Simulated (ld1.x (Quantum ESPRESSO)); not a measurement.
**S: generating and testing an RRKJ potential**

Do these settings give a usable potential? It is generated, then checked for transferability, scattering, ghosts and hardness.

The numbers are computed with ld1.x (Quantum ESPRESSO) 7.5 (LDA (PW92), scalar-relativistic, spin-unpolarised reference atom).

**1. The atom and the settings**

Typed settings, in words:

```
element                 : sulfur (S, Z = 16)
type                    : norm-conserving RRKJ (Kleinman–Bylander form)
frozen core             : [Ne]
valence charge          : 6
reference configuration : 3s2 3p4
partial waves           : 3p (bound): rc 1.15 bohr; 3d channel at 0.35 Ry: rc 1.15 bohr; 3s (bound): rc 1.00 bohr
local potential         : the s channel
core correction         : Bessel-smoothed model core inside 0.80 bohr
```

**2. Generating the potential**

Input file S.in:

```
 &input
   title='S', zed=16., rel=1, dft='PW', iswitch=3,
   config='[Ne] 3s2 3p4 3d-2',
   nld=3, rlderiv=1.25, eminld=-3.0, emaxld=5.0, deld=0.02
 /
 &inputp
   pseudotype=2, tm=.false., lloc=0,
   nlcc=.true., new_core_ps=.true., rcore=0.80,
   file_pseudopw='S.UPF', file_wfcaegen='ae.wfc', file_wfcncgen='nc.wfc', file_beta='beta', file_chi='chi'
 /
3
3P  2  1   4.00   0.00  1.15  1.15  0.0
3D  3  2  -2.00   0.35  1.15  1.15  0.0
3S  1  0   2.00   0.00  1.00  1.00  0.0
 &test
   configts(1)='3s2 3p4'
 /
```

Command:

```
$ ld1.x < S.in > S.out
```

The output, S.out (without the banner and most projector matrices):

```text
     Program LD1 v.7.5
     --------------------------- All-electron run ----------------------------

     S
     scalar relativistic calculation

     atomic number is 16.00
     dft =PW   lsd =0 sic =0 latt =0  beta=0.20 tr2=1.0E-14
     Exchange-correlation= PW
                           (   1   4   0   0   0   0   0)
     mesh =1151 r(mesh) =  99.72449 a.u. xmin = -7.00 dx = 0.01250
     1 Ry =  13.60569312 eV, c = 137.03599908

     n l     nl                  e(Ry)          e(Ha)          e(eV)
     1 0     1S 1( 2.00)      -176.1903       -88.0951     -2397.1907
     2 0     2S 1( 2.00)       -15.4928        -7.7464      -210.7909
     2 1     2P 1( 6.00)       -11.5034        -5.7517      -156.5114
     3 0     3S 1( 2.00)        -1.2701        -0.6351       -17.2810
     3 1     3P 1( 4.00)        -0.5223        -0.2612        -7.1069

     final scf error:  4.7E-15 reached in  27 iterations

     Etot =    -795.663844 Ry,    -397.831922 Ha,  -10825.558097 eV

     Ekin =     798.024839 Ry,     399.012420 Ha,   10857.681070 eV
     Encl =   -1899.497764 Ry,    -949.748882 Ha,  -25843.983671 eV
     Eh   =     354.231562 Ry,     177.115781 Ha,    4819.565933 eV
     Exc  =     -48.422482 Ry,     -24.211241 Ha,    -658.821429 eV

     normalization and overlap integrals

     s(1S/1S) =  1.000000  <r> =   0.0972  <r2> =    0.0127  r(max) =   0.0633
     s(2S/2S) =  1.000000  <r> =   0.4810  <r2> =    0.2755  r(max) =   0.3877
     s(2P/2P) =  1.000000  <r> =   0.4435  <r2> =    0.2461  r(max) =   0.3254
     s(3S/3S) =  1.000000  <r> =   1.6937  <r2> =    3.3465  r(max) =   1.4048
     s(3P/3P) =  1.000000  <r> =   2.0722  <r2> =    5.1839  r(max) =   1.5919

     ------------------------ End of All-electron run ------------------------

     --------------------- Generating NC pseudopotential ---------------------

      Generating local pot.: lloc=0, matching radius rcloc =   1.0000

      Computing core charge for nlcc:

       r > 0.80 : true rho core
      Core charge pseudized with two Bessel functions
      Integrated core pseudo-charge :   5.88

      Wfc   3P  rcut= 1.136  Estimated cut-off energy=      131.09 Ry
      This function has    0 nodes for 0 < r <    1.136

      Wfc   3D  rcut= 1.136  Estimated cut-off energy=      174.63 Ry
      This function has    0 nodes for 0 < r <    1.136

     ------------------- End of pseudopotential generation -------------------

     [... the all-electron block is printed once more ...]


     Computing logarithmic derivative in   1.24755
     Computing logarithmic derivative in   1.24755
     Computing the partial wave expansion
       no projector for channel:   0
     R is outside the sphere for l=    1 j= 0.00
     R is outside the sphere for l=    2 j= 0.00

     ---------------------- Testing the pseudopotential ----------------------

     S
     scalar relativistic calculation

     atomic number is 16.00   valence charge is  6.00
     dft =PW   lsd =0 sic =0 latt =0  beta=0.20 tr2=1.0E-14
     mesh =1151 r(mesh) =  99.72449 xmin = -7.00 dx = 0.01250

     n l     nl             e AE (Ry)        e PS (Ry)    De AE-PS (Ry)
     1 0     3S   1( 2.00)       -1.27013       -1.27011       -0.00002
     2 1     3P   1( 4.00)       -0.52235       -0.52234       -0.00001

     eps = 8.5E-15  iter = 16

     Etot =    -795.663844 Ry,    -397.831922 Ha,  -10825.558097 eV
     Etotps =   -34.227856 Ry,     -17.113928 Ha,    -465.693704 eV

     Ekin =       7.748128 Ry,       3.874064 Ha,     105.418658 eV
     Encl =     -38.631222 Ry,     -19.315611 Ha,    -525.604555 eV
     Ehrt =      16.785509 Ry,       8.392754 Ha,     228.378481 eV
     Ecxc =     -18.684133 Ry,      -9.342066 Ha,    -254.210578 eV
     (Ecc =     -13.901195 Ry,      -6.950598 Ha,    -189.135396 eV)
     Epseu=      -1.446138 Ry,      -0.723069 Ha,     -19.675710 eV

     ---------------------- End of pseudopotential test ----------------------
```

Run time: 0.94 s. Hardware: 1 thread of Neoverse-V2, shared host. This counts the later configuration tests of the new file too.

All-electron and pseudo partial waves u(r) = r·R(r), from the program's wave files:

```csv
r (bohr),3p AE,3p PS
0.057,-0.0740,0.0056
0.115,-0.1936,0.0220
0.172,-0.2833,0.0468
0.230,-0.3287,0.0782
0.288,-0.3307,0.1125
0.345,-0.2993,0.1463
0.402,-0.2442,0.1782
0.460,-0.1721,0.2074
0.518,-0.0907,0.2338
0.575,-0.0066,0.2579
0.632,0.0778,0.2821
0.690,0.1612,0.3088
0.747,0.2391,0.3387
0.805,0.3129,0.3738
0.862,0.3793,0.4127
0.920,0.4403,0.4557
0.977,0.4937,0.4993
1.035,0.5415,0.5428
1.092,0.5822,0.5823
1.150,0.6176,0.6176
1.208,0.6471,0.6471
1.265,0.6709,0.6709
1.322,0.6899,0.6899
1.380,0.7047,0.7047
1.438,0.7155,0.7155
1.495,0.7224,0.7224
```

**3. Transferability test**

Input file S.test.in:

```
 &input
   title='S', zed=16., rel=1, dft='PW', iswitch=2,
   config='[Ne] 3s2 3p4 3d-2'
 /
 &test
   file_pseudo='S.UPF', nconf=10,
   configts(1)='3s2 3p4',
   configts(2)='3s2 3p3',
   configts(3)='3s2 3p2',
   configts(4)='3s2 3p1',
   configts(5)='3s2 3p4.3',
   configts(6)='3s2 3p0',
   configts(7)='3s0 3p6',
   configts(8)='3s1 3p4',
   configts(9)='3s2 3p4', lsdts(9)=1,
   configts(10)='3s2 3p3', lsdts(10)=1
 /
```

Command:

```
$ ld1.x < S.test.in > S.test.out
```

S.test.out, the pseudopotential blocks:

```text
     ---------------------- Testing the pseudopotential ----------------------

     S
     scalar relativistic calculation

     atomic number is 16.00   valence charge is  6.00
     dft =PW   lsd =0 sic =0 latt =0  beta=0.20 tr2=1.0E-14
     mesh =1151 r(mesh) =  99.72449 xmin = -7.00 dx = 0.01250

     n l     nl             e AE (Ry)        e PS (Ry)    De AE-PS (Ry)
     1 0     3S   1( 2.00)       -1.27013       -1.27011       -0.00002
     2 1     3P   1( 4.00)       -0.52235       -0.52234       -0.00001

     eps = 9.1E-15  iter = 18

     Etot =    -795.663844 Ry,    -397.831922 Ha,  -10825.558097 eV
     Etotps =   -34.227856 Ry,     -17.113928 Ha,    -465.693705 eV

     Ekin =       7.748129 Ry,       3.874064 Ha,     105.418659 eV
     Encl =     -38.631222 Ry,     -19.315611 Ha,    -525.604558 eV
     Ehrt =      16.785509 Ry,       8.392754 Ha,     228.378484 eV
     Ecxc =     -18.684133 Ry,      -9.342066 Ha,    -254.210579 eV
     (Ecc =     -13.901195 Ry,      -6.950598 Ha,    -189.135396 eV)
     Epseu=      -1.446138 Ry,      -0.723069 Ha,     -19.675711 eV

     ---------------------- End of pseudopotential test ----------------------

     ---------------------- Testing the pseudopotential ----------------------

     S
     [...]
     n l     nl             e AE (Ry)        e PS (Ry)    De AE-PS (Ry)
     1 0     3S   1( 2.00)       -2.03080       -2.02917       -0.00163
     2 1     3P   1( 3.00)       -1.24062       -1.23943       -0.00119

     eps = 3.5E-15  iter = 12

     Etot =    -794.792296 Ry,    -397.396148 Ha,  -10813.700069 eV
     Etotps =   -33.356731 Ry,     -16.678366 Ha,    -453.841446 eV
     dEtot_ae =       0.871549 Ry
     dEtot_ps =       0.871125 Ry,   Delta E=       0.000424 Ry

     [...]
     ---------------------- End of pseudopotential test ----------------------

     ---------------------- Testing the pseudopotential ----------------------

     S
     [...]
     n l     nl             e AE (Ry)        e PS (Ry)    De AE-PS (Ry)
     1 0     3S   1( 2.00)       -2.89564       -2.89089       -0.00475
     2 1     3P   1( 2.00)       -2.06333       -2.05943       -0.00390

     eps = 1.3E-17  iter =  9

     Etot =    -793.148161 Ry,    -396.574080 Ha,  -10791.330476 eV
     Etotps =   -31.714901 Ry,     -15.857451 Ha,    -431.503217 eV
     dEtot_ae =       2.515684 Ry
     dEtot_ps =       2.512955 Ry,   Delta E=       0.002729 Ry

     [...]
     ---------------------- End of pseudopotential test ----------------------

     ---------------------- Testing the pseudopotential ----------------------

     S
     [...]
     n l     nl             e AE (Ry)        e PS (Ry)    De AE-PS (Ry)
     1 0     3S   1( 2.00)       -3.84269       -3.83373       -0.00896  !
     2 1     3P   1( 1.00)       -2.97041       -2.96246       -0.00795  !

     eps = 1.5E-17  iter =  9

     Etot =    -790.637824 Ry,    -395.318912 Ha,  -10757.175605 eV
     Etotps =   -29.210256 Ry,     -14.605128 Ha,    -397.425777 eV
     dEtot_ae =       5.026020 Ry
     dEtot_ps =       5.017600 Ry,   Delta E=       0.008420 Ry

     [...]
     ---------------------- End of pseudopotential test ----------------------

     ---------------------- Testing the pseudopotential ----------------------

     S
     [...]
     n l     nl             e AE (Ry)        e PS (Ry)    De AE-PS (Ry)
     1 0     3S   1( 2.00)       -1.06792       -1.06812        0.00020
     2 1     3P   1( 4.30)       -0.33230       -0.33241        0.00011

     eps = 3.8E-15  iter = 18

     Etot =    -795.791688 Ry,    -397.895844 Ha,  -10827.297493 eV
     Etotps =   -34.355729 Ry,     -17.177864 Ha,    -467.433505 eV
     dEtot_ae =      -0.127843 Ry
     dEtot_ps =      -0.127873 Ry,   Delta E=       0.000030 Ry

     [...]
     ---------------------- End of pseudopotential test ----------------------

     ---------------------- Testing the pseudopotential ----------------------

     S
     [...]
     n l     nl             e AE (Ry)        e PS (Ry)    De AE-PS (Ry)
     1 0     3S   1( 2.00)       -4.85516       -4.84270       -0.01246  !
     2 1     3P   1( 0.00)       -3.94588       -3.93391       -0.01197  !

     eps = 6.7E-15  iter =  8

     Etot =    -787.184838 Ry,    -393.592419 Ha,  -10710.195335 eV
     Etotps =   -25.767143 Ry,     -12.883571 Ha,    -350.579837 eV
     dEtot_ae =       8.479007 Ry
     dEtot_ps =       8.460713 Ry,   Delta E=       0.018293 Ry

     [...]
     ---------------------- End of pseudopotential test ----------------------

     ---------------------- Testing the pseudopotential ----------------------

     S
     [...]
     n l     nl             e AE (Ry)        e PS (Ry)    De AE-PS (Ry)
     1 0     3S   1( 0.00)       -1.36572       -1.36563       -0.00009
     2 1     3P   1( 6.00)       -0.59923       -0.59860       -0.00063

     eps = 7.2E-15  iter = 12

     Etot =    -794.149018 Ry,    -397.074509 Ha,  -10804.947838 eV
     Etotps =   -32.712563 Ry,     -16.356282 Ha,    -445.077093 eV
     dEtot_ae =       1.514826 Ry
     dEtot_ps =       1.515293 Ry,   Delta E=      -0.000467 Ry

     [...]
     ---------------------- End of pseudopotential test ----------------------

     ---------------------- Testing the pseudopotential ----------------------

     S
     [...]
     n l     nl             e AE (Ry)        e PS (Ry)    De AE-PS (Ry)
     1 0     3S   1( 1.00)       -2.07933       -2.07761       -0.00172
     2 1     3P   1( 4.00)       -1.28209       -1.28050       -0.00159

     eps = 8.7E-15  iter = 12

     Etot =    -793.998555 Ry,    -396.999277 Ha,  -10802.900679 eV
     Etotps =   -32.563281 Ry,     -16.281640 Ha,    -443.046003 eV
     dEtot_ae =       1.665289 Ry
     dEtot_ps =       1.664575 Ry,   Delta E=       0.000714 Ry

     [...]
     ---------------------- End of pseudopotential test ----------------------

     ---------------------- Testing the pseudopotential ----------------------

     S
     [...]
     n l     nl             e AE (Ry)        e PS (Ry)    De AE-PS (Ry)
     1 0     3S   1( 1.00)       -1.32022       -1.32041        0.00019
     2 1     3P   1( 3.00)       -0.56712       -0.56730        0.00019
     1 0     3S   2( 1.00)       -1.19486       -1.19480       -0.00007
     2 1     3P   2( 1.00)       -0.45619       -0.45606       -0.00014

     eps = 8.7E-15  iter = 18

     Etot =    -795.719002 Ry,    -397.859501 Ha,  -10826.308548 eV
     Etotps =   -34.283178 Ry,     -17.141589 Ha,    -466.446406 eV
     dEtot_ae =      -0.055157 Ry
     dEtot_ps =      -0.055322 Ry,   Delta E=       0.000165 Ry

     [...]
     ---------------------- End of pseudopotential test ----------------------

     ---------------------- Testing the pseudopotential ----------------------

     S
     [...]
     n l     nl             e AE (Ry)        e PS (Ry)    De AE-PS (Ry)
     1 0     3S   1( 1.00)       -2.10943       -2.10824       -0.00119
     2 1     3P   1( 3.00)       -1.31349       -1.31272       -0.00076
     1 0     3S   2( 1.00)       -1.88477       -1.88362       -0.00116
     2 1     3P   2( 0.00)       -1.10654       -1.10553       -0.00101

     eps = 2.9E-15  iter = 12

     Etot =    -794.944639 Ry,    -397.472320 Ha,  -10815.772809 eV
     Etotps =   -33.509274 Ry,     -16.754637 Ha,    -455.916905 eV
     dEtot_ae =       0.719205 Ry
     dEtot_ps =       0.718582 Ry,   Delta E=       0.000624 Ry

     [...]
     ---------------------- End of pseudopotential test ----------------------
```

The tests as a table, with energies relative to 3s2 3p4. Spin-polarised rows fill open shells by Hund's rule and count from the unpolarised reference.

| valence configuration | charge | ΔE all-electron (eV) | error AE − PS (meV) |
| --- | --- | --- | --- |
| 3s2 3p3 | +1 | 11.858 | +5.8 |
| 3s2 3p2 | +2 | 34.228 | +37 |
| 3s2 3p1 | +3 | 68.382 | +115 |
| 3s2 3p4.3 | -0.3 | -1.739 | +0.4 |
| 3s2 3p0 | +4 | 115.363 | +249 |
| 3s0 3p6 | 0 | 20.610 | -6.4 |
| 3s1 3p4 | +1 | 22.657 | +9.7 |
| 3s2 3p4 (spin-polarised) | 0 | -0.750 | +2.2 |
| 3s2 3p3 (spin-polarised) | +1 | 9.785 | +8.5 |

**4. Scattering by logarithmic derivatives**

Taken from the files of the generation run. The phase is arctan(r·u′/u) with u = r·R, unwrapped, with energies in Ry. A pole is an energy at which the radial function vanishes at the test radius. The pseudo phase is shifted by a multiple of π to meet the all-electron one at the reference energy. Levels narrower than the energy grid can be missing from the poles. The last column is the largest difference on the grid between −1 and +1 Ry.

| channel | radius (bohr) | reference (Ry) | poles AE | poles PS | window around the reference with phases within 0.05 rad (Ry) | largest difference near zero (rad) |
| --- | --- | --- | --- | --- | --- | --- |
| s | 1.25 | -1.27 | none | 4.19 | below 0.3 | 0.086 |
| p | 1.25 | -0.52 | none | none | below 1.1 | 0.032 |
| d | 1.25 | 0.35 | none | none | the whole range | 0.000 |

Phases (rad) along the scan:

```csv
E (Ry),s AE,s PS,d AE,d PS
-3.00,0.889,0.879,1.145,1.145
-2.52,0.806,0.799,1.117,1.118
-2.04,0.700,0.696,1.084,1.084
-1.56,0.563,0.562,1.044,1.044
-1.08,0.388,0.388,0.995,0.995
-0.60,0.172,0.165,0.933,0.933
-0.12,-0.077,-0.103,0.853,0.853
0.36,-0.333,-0.387,0.747,0.747
0.84,-0.565,-0.650,0.605,0.605
1.32,-0.757,-0.870,0.411,0.412
1.80,-0.909,-1.044,0.155,0.159
2.28,-1.026,-1.182,-0.152,-0.143
2.76,-1.119,-1.296,-0.462,-0.449
3.24,-1.192,-1.393,-0.726,-0.710
3.72,-1.250,-1.483,-0.927,-0.910
4.20,-1.299,-1.572,-1.076,-1.058
4.68,-1.339,-1.670,-1.186,-1.168
```

**5. Cutoff and ghost test in a Bessel basis**

This step uses the generator's waves and projectors in a separate script. Basis: spherical Bessel functions vanishing at 20 bohr, q² up to the cutoff; potential fixed at the reference.

All-electron valence levels (Ry): 3p -0.5223, 3s -1.2701. The lowest levels of each channel (Ry) by cutoff; the last column sums, over occupied levels, occupation times the distance from the level at 400 Ry. A positive value at high cutoff is not a bound level.

```csv
cutoff (Ry),p #1,d #1,s #1,f #1,Σ f·Δε (mRy)
8,-0.4736,0.0718,-1.0053,0.1178,724.5
15,-0.4849,0.0717,-1.1097,0.1178,470.5
25,-0.4855,0.0716,-1.1276,0.1178,432.3
40,-0.4891,0.0715,-1.1695,0.1178,334.4
55,-0.5039,0.0714,-1.2317,0.1178,150.6
70,-0.5161,0.0714,-1.2605,0.1178,44.4
100,-0.5222,0.0714,-1.2661,0.1178,8.5
140,-0.5223,0.0714,-1.2687,0.1178,3.0
200,-0.5224,0.0714,-1.2692,0.1178,1.7
230,-0.5224,0.0714,-1.2696,0.1178,0.9
300,-0.5224,0.0714,-1.2697,0.1178,0.6
400,-0.5224,0.0714,-1.2700,0.1178,0.0
```

The sum stays within 10 mRy from 100 Ry and within 1 mRy from 230 Ry. The sum leaves out empty levels, which can need more. Ghost test: no level below the all-electron spectrum of its channel (p, d, s, f tested).

**6. Outcome**

| quantity | value |
| --- | --- |
| cutoffs for 10 and 1 mRy, occupied levels | 100 Ry and 230 Ry |
| bound ghosts | none found |
| largest test error (AE − PS), unpolarised tests | +249 meV, for 3s2 3p0 |
| largest phase difference near zero energy, channels read | 0.086 rad |

In words: By total energies transferability is fair for so large an energy: the largest error is 249 meV on 115.4 eV, for 3s2 3p0. That test lies far up in energy; among those under 40 eV, nearer to bonding, the largest error is 37 meV. By its cutoff, 100 Ry for the looser tolerance, it is hard. The slowest occupied level is 3s: taken alone it needs 200 Ry to come within 1 mRy, against 90 Ry for 3p. No bound ghost shows below the valence levels. Of the channels read, s scatters worst near zero energy, by up to 0.09 rad. These are tests on the free atom; a crystal test is still owed.
